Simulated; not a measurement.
# Two self-consistent states of ScNiF

An SCF can end in more than one state. 

Program: an electronic-structure code. Level of theory: DFT, PBE, with U_eff = 5.11 eV on Ni d, plane waves, PAW. These are calculated values, not measurements.

## 1. The structure

Cell: a = 4.232 Å, b = 4.156 Å, c = 3.763 Å, α = 90.73°, β = 90.73°, γ = 58.26°. Nearest neighbours (Å): Ni1: 2 F at 1.83 to 1.94; F2: 2 Ni at 1.83 to 1.94, 3 Sc at 2.36 to 2.45; Sc3: 3 F at 2.36 to 2.45.

Coordinates:

```xyz
3
Lattice="2.0801 3.6853 -0.0261 -2.0035 3.6411 -0.0259 -0.0002 -0.0283 3.7626" Properties=species:S:1:pos:R:3 pbc="T T T"
Ni    0.1492    4.9373    0.0008
F     0.0461    4.8746    1.8268
Sc   -1.9645    3.6398    1.8728
```

The states: A, no atom with a moment over 0.3 μB (no spin polarisation); B, Ni1 up (collinear spin). Each run reads its own saved solution as saved_state.

## 2. State A: the run

input.yaml

```yaml
crystal:
  lattice:
    - [2.080054, 3.685297, -0.026133]
    - [-2.003485, 3.64109, -0.025929]
    - [-0.000193, -0.028314, 3.762645]
  atoms:
    - { symbol: Ni, position: [0.697696, 0.649905, 0.009535] }
    - { symbol: F, position: [0.666064, 0.668481, 0.494737] }
    - { symbol: Sc, position: [0.011255, 0.992175, 0.504654] }
kpoints:
  mp_grid: { grid: [5, 5, 5], shift: [0.5, 0.0, 0.5] }
magnetization:
  spin_polarized: false
scf:
  occupations: { method: cold, width: 0.0159 }
  lower_state_search: "off"
  max_iter: 200
hamiltonian:
  pseudopotentials: { kind: paw }
  xc: pbe
  hubbard:
    projectors: all-electron-ortho-atomic
    sites: [{ species: Ni, l: d, u_eff: 5.11 }]
    double_counting: amf
basis:
  ecutwfc: 420
  fft_grid_basis: typed
output:
  forces: true
  stress: true
  eigenvalues: true
  bader: true
  populations: true
  elf: true
  write_potential: true
  volumetric_format: npy
  dos:
    e_range: [-12, 8]
    de: 0.05
    projected: { site_lists: { F: [F], Ni: [Ni], Sc: [Sc] } }
checkpoint:
  read: saved_state
```

The log of the run:

```text
Warning: checkpoint.read: basis.xc_grid differs: saved 1, current 2 (points along each axis for each point of the dense box; where the key is left out runs that use forces, runs that use the stress, dielectric runs by a finite field, finite-displacement phonons, runs of phonons.displacement_patterns under a GGA or a meta-GGA, phonons by method: dfpt, dielectric runs by the response, runs on support functions, runs on PAW files under a meta-GGA or a hybrid on one, runs at kind: all_electron or under a hybrid on a GGA, runs under a text's formulas of a gradient, and runs on PAW files that evaluate rPW86 or Becke's exchange or LYP's correlation can take a finer level, which can go by the root key accuracy; a number is taken as typed: the saved number, typed, holds this deck to the state's level, where the deck is accepted there); the SCF iterates at this deck's level from the saved density; a trajectory continued from that state goes on on another energy surface; basis.xc_grid: 1, typed and accepted, keeps it on the saved one
Warning: RAYON_NUM_THREADS=1 ignored (pool sized by the plan → 1); use --threads N
Ni: projections on atomic orbitals take those of the free atom [Ne] 3s2 3p6 3d8 4s2, of charge +0.00 (hamiltonian.pseudopotentials.projection_atoms); the dataset's partial waves leave at most 1.6e-6 of an orbital's norm unspanned inside its sphere
F: projections on atomic orbitals take those of the free atom [He] 2s2 2p5, of charge +0.00 (hamiltonian.pseudopotentials.projection_atoms); the dataset's partial waves leave at most 1.6e-8 of an orbital's norm unspanned inside its sphere
Sc: projections on atomic orbitals take those of the free atom [Ne] 3s2 3p6 3d1 4s2, of charge +0.00 (hamiltonian.pseudopotentials.projection_atoms); the dataset's partial waves leave at most 3.7e-7 of an orbital's norm unspanned inside its sphere
Engine: dft, x86_64-unknown-linux-gnu
Pseudopotentials: kind: paw
Pseudopotential: Ni, paw, valence charge 18, recommended cutoff 420 eV (normal), Ni.paw
Pseudopotential: F, paw, valence charge 7, recommended cutoff 420 eV (normal), F.paw
Pseudopotential: Sc, paw, valence charge 11, recommended cutoff 420 eV (normal), Sc.paw
Functional definition: PBE
  parameter kappa = 0.804
  parameter beta = 0.06672455060314922
  exchange = pbe_x(kappa = kappa, mu = beta*pi^2/3)
  correlation = pbe_c(beta = beta)
Crystal: 3 atoms, lattice volume = 56.275 Å³
Basis set: ecut = 420 eV, 1107 PW (Γ), exchange–correlation on 60×60×54 points (8 copies of the dense FFT grid, shifted against one another)
Bands: 22, of which v1, the nominal top of the filled ones, is band 18 counted from 1 (17 counted from 0)
Symmetry: 1 space group operations
Space group: P1 (ITA 1), of the structure as read, at distance tolerance 3.8e-5 Å
k-points: 63 of 125 (time reversal used)
Non-local potential: Ni, projectors of the file, l = 0: 3, l = 1: 2, l = 2: 3, l = 3: 1
Non-local potential: F, projectors of the file, l = 0: 2, l = 1: 2, l = 2: 1
Non-local potential: Sc, projectors of the file, l = 0: 3, l = 1: 2, l = 2: 3, l = 3: 1
PAW form: soft (Blöchl's): semilocal exchange-correlation on the pseudo side does not see the compensation charge
PAW one-centre angular grid: Ni, 590 points (default); XC on 64 Gauss nodes
PAW one-centre angular grid: F, 110 points (default); XC on 64 Gauss nodes
PAW one-centre angular grid: Sc, 590 points (default); XC on 64 Gauss nodes
Initial density: read from a saved state, or passed on in memory by an earlier SCF of this step, an earlier step, the calling program or the single point that the run made first
Initial wavefunctions: pseudopotential atomic-orbital guess
Functional: x = pbe(κ = 0.804, μ = 0.2195149727645171), c = pbe(β = 0.06672455060314922)
iter 1 solved again at ethr=8.88e-5 eV; its pass at ethr=3.10e-3 eV (dr2=3.20e-2 eV) is discarded
SCF iter   1: F=—  HF=-8782.844084 eV  |F-HF|=—  |Δ(HF+E_count)|=         —  Δρ=2.41e-2  dr2=3.17e-2  ethr=8.88e-5  ⟨swp⟩=1.0  Hψ=6932  notcnv=0
preconditioner: auto → LDOS  [insulator: Δε(μ)=0.017 eV  Ē_g=5.390 eV  σ=0.016 eV  W_gap=0.70  n_scr=20 (ndim 8)  ℏωp=21.0 eV  f_vac=0.027  D(μ)=3.61/eV (n_scr^D=30)  ε∞_Penn≈16.2  β→1.0]
SCF iter   2: F=—  HF=-8783.363573 eV  |F-HF|=—  |Δ(HF+E_count)|=   5.19e-1  S|Δr|=    0.00e0  Δρ=3.64e-2  dr2=5.67e-1  ethr=8.81e-5  ⟨swp⟩=3.3  Hψ=2999  notcnv=0  recentre
preconditioner: auto → Kerker (q_TF=auto, 2.533 Å⁻¹)  [metal: Δε(μ)=0.010 eV  Ē_g=5.288 eV  σ=0.016 eV  W_gap=0.42  n_scr=20 (ndim 8)  ℏωp=21.0 eV  f_vac=0.000  D(μ)=5.92/eV (n_scr^D=70)  β→0.5]
SCF iter   3: F=—  HF=-8783.086616 eV  |F-HF|=—  |Δ(HF+E_count)|=   2.77e-1  S|Δr|=    0.00e0  Δρ=1.68e-2  dr2=4.33e-2  ethr=8.81e-5  ⟨swp⟩=2.8  Hψ=3208  notcnv=0  defer=3
SCF iter   4: F=—  HF=-8783.285847 eV  |F-HF|=—  |Δ(HF+E_count)|=   1.99e-1  S|Δr|=    0.00e0  Δρ=6.28e-3  dr2=1.62e-3  ethr=8.81e-5  ⟨swp⟩=2.2  Hψ=2090  notcnv=0  defer=3
SCF iter   5: F=—  HF=-8783.324661 eV  |F-HF|=—  |Δ(HF+E_count)|=   3.88e-2  S|Δr|=    0.00e0  Δρ=2.23e-3  dr2=6.47e-4  ethr=4.51e-6  ⟨swp⟩=2.1  Hψ=2212  notcnv=0  defer=3
SCF iter   6: F=—  HF=-8783.329054 eV  |F-HF|=—  |Δ(HF+E_count)|=   4.39e-3  S|Δr|=    0.00e0  Δρ=7.27e-4  dr2=2.45e-4  ethr=1.80e-6  ⟨swp⟩=2.1  Hψ=2033  notcnv=0  defer=3
SCF iter   7: F=—  HF=-8783.329226 eV  |F-HF|=—  |Δ(HF+E_count)|=   1.73e-4  S|Δr|=    0.00e0  Δρ=3.31e-4  dr2=8.17e-5  ethr=6.81e-7  ⟨swp⟩=2.1  Hψ=1751  notcnv=0  defer=3
SCF iter   8: F=—  HF=-8783.329217 eV  |F-HF|=—  |Δ(HF+E_count)|=   9.13e-6  S|Δr|=    0.00e0  Δρ=1.24e-4  dr2=1.47e-5  ethr=2.27e-7  ⟨swp⟩=1.7  Hψ=1460  notcnv=0  defer=3
SCF iter   9: F=—  HF=-8783.329218 eV  |F-HF|=—  |Δ(HF+E_count)|=   1.12e-6  S|Δr|=    0.00e0  Δρ=2.90e-4  dr2=4.13e-5  ethr=4.09e-8  ⟨swp⟩=2.4  Hψ=1871  notcnv=0  defer=3  recentre
SCF iter  10: F=—  HF=-8783.329216 eV  |F-HF|=—  |Δ(HF+E_count)|=   2.45e-6  S|Δr|=    0.00e0  Δρ=6.54e-5  dr2=2.58e-6  ethr=4.09e-8  ⟨swp⟩=2.0  Hψ=1705  notcnv=0  defer=3
SCF iter  11: F=-8783.329215 eV  HF=-8783.329215 eV  |F-HF|=2.22e-8  |Δ(HF+E_count)|=   4.21e-7  S|Δr|=    0.00e0  Δρ=1.04e-5  dr2=5.44e-8  ethr=2.78e-10  ⟨swp⟩=6.9  Hψ=9419  notcnv=0
SCF 1 converged in 11 iterations: F = -8783.329215 eV  dr2 = 5.44e-8
SCF converged after 11 iterations
Stability not checked: this state was not tested for a lower state beside it, because cold or Methfessel-Paxton smearing, or corrected tetrahedra, fill the levels in a way that the test cannot read (fill_not_monotonic; see scf.lower_state_search)
Free energy (F): -8783.329215 eV
Harris-Foulkes:  -8783.329215 eV  (|F-HF|=2.22e-8)
Internal energy: -8783.329245 eV  (E = F + TS)
E sigma→0 (E₀):  -8783.329225 eV
Entropy (-TS):   0.000030 eV (0.010 meV/atom)
Fermi energy:    8.930834 eV
--- Per-component energies (eV) ---
  E_band       = -691.420163
  E_kinetic    = 746.503944
  E_local      = -6722.019192  (includes V_loc(G=0)·N_el)
  E_nonlocal   = 802.030431
  E_hartree    = 2769.768190
  E_xc         = -264.875815
  E_vxc        = -335.320881  (∫ρ·V_xc dr)
  E_hubbard    = -0.561032  (on-site DFT+U / exact-exchange correction)
  E_vhub       = -1.122078  (the Hubbard potential's part of the band-sum identity)
  E_paw        = -2793.236006  (= ΣΔE_a)
  E_vpaw       = -721.020428  (= ΣTr[D̂ρ^β])
  E_aug_tail   = 0.002553  (compensation charges beyond the density's cutoff)
  E_ewald      = -3320.942319
  E_smearing   = 0.000030  (= −TS)
  E_closure    = -0.000000  (closes the sum)
  Σ components = -8783.329215   (vs F -8783.329215, Δ=0.00e0)
DFT+U double counting: amf (around mean field; hamiltonian.hubbard.double_counting)
--- Forces (eV/Å), atoms counted from 1 ---
  atom   1  Ni    -0.07058323     0.01518858    -0.86417995
  atom   2  F     -0.06930873    -0.03779991     0.90850443
  atom   3  Sc     0.13998199     0.02256210    -0.04435330
  max |Σ_I F_I| component: 9.00e-5 eV/Å
--- Stress (GPa, compression-positive) ---
       -6.952701      -0.148135      -0.306368
       -0.148135      -6.925039      -0.253572
       -0.306369      -0.253572       0.305910
  P = ⅓ Tr σ = -4.5239 GPa (-45.239 kbar)
--- Band table (eV; the first three rows and the last of 63) ---
  k-point 0: bands = ["-94.7669", "-55.8258", "-54.8930", "-54.8660", "-42.2913", "-20.9934", "-20.9628", "-20.6985", "-18.8378", "-0.9236", "-0.3420", "-0.2620", "4.6326", "5.9548", "6.0333", "6.6197", "6.6978", "8.6249", "9.1614", "9.8589", "9.9943", "10.0255"]
  k-point 1: bands = ["-94.7669", "-55.8267", "-54.8930", "-54.8659", "-42.2897", "-20.9906", "-20.9608", "-20.7238", "-18.7716", "-1.5592", "-0.4373", "-0.3742", "5.4457", "6.3274", "6.3387", "6.5771", "6.6307", "8.8491", "9.6287", "9.6732", "9.7953", "10.0263"]
  k-point 2: bands = ["-94.7669", "-55.8274", "-54.8929", "-54.8659", "-42.2888", "-20.9889", "-20.9595", "-20.7394", "-18.7307", "-1.9036", "-0.4976", "-0.4401", "6.1184", "6.5035", "6.5621", "6.5892", "6.6086", "8.6377", "9.4466", "9.5815", "10.0601", "10.2622"]
  k-point 62: bands = ["-94.7669", "-55.8258", "-54.8931", "-54.8661", "-42.2895", "-21.1217", "-20.9796", "-20.6962", "-18.6775", "-0.9358", "-0.4413", "-0.1870", "5.8869", "5.9831", "6.1271", "6.7133", "7.1727", "7.8746", "9.0187", "9.3414", "9.8961", "9.9574"]
Occupation matrices written to <dir>
--- Löwdin populations: 3 sites ---
  site symbol       q [e]
     0     Ni     17.6523
     1      F      7.4812
     2     Sc     10.5404
  spilling = 0.009060 (of n_electrons = 36.000000)
--- Bader charges: 3 sites ---
  site symbol  charge [e]  shift [e]
     0     Ni     -0.4261     0.0041
     1      F     -0.8937     0.0040
     2     Sc      1.3197     0.0001
  estimated error of the sums over rays = 5.9e-4 e
```

It took 30 s on 1 thread of an x86-64 CPU, shared host; peak memory 0.5 GiB.

## 3. State A: levels and charges

States per cell by energy window, from dos.tsv and pdos.tsv (tetrahedra; eV from the Fermi level):

| from | to | total | Ni s | Ni d | Sc s | Sc d |
| --- | --- | --- | --- | --- | --- | --- |
| -5.0 | -4.0 | 0.04 | 0.01 | 0.00 | 0.02 | 0.00 |
| -4.0 | -3.0 | 0.79 | 0.15 | 0.37 | 0.18 | 0.05 |
| -3.0 | -2.0 | 7.97 | 0.29 | 6.77 | 0.20 | 0.44 |
| -2.0 | -1.0 | 1.20 | 0.15 | 0.73 | 0.06 | 0.21 |
| -1.0 | 0.0 | 2.01 | 0.05 | 0.70 | 0.21 | 0.84 |

The bands computed are complete only to about 0.9 eV above the Fermi level.

By element, from the tables in the log (a charge is positive for electrons lost): Löwdin charges also hold the electrons that the projection spills.

| element | atoms | Bader charge (e) | Bader volume (Å³) | Löwdin charge (e) |
| --- | --- | --- | --- | --- |
| Ni | 1 | -0.43 | 26.0 | +0.35 |
| F | 1 | -0.89 | 12.3 | -0.48 |
| Sc | 1 | +1.32 | 18.0 | +0.46 |

Löwdin charges rest on a small set of atomic orbitals that misses 0.9 % of the electrons, so they need not add up to the cell's charge and can differ from Bader's even in sign.

Occupation eigenvalues of the Hubbard shells:

| atom | shell | spin | eigenvalues |
| --- | --- | --- | --- |
| Ni1 | d | each | 0.59 0.94 0.94 0.97 0.97 |

(Continued in part 2 of 2.)
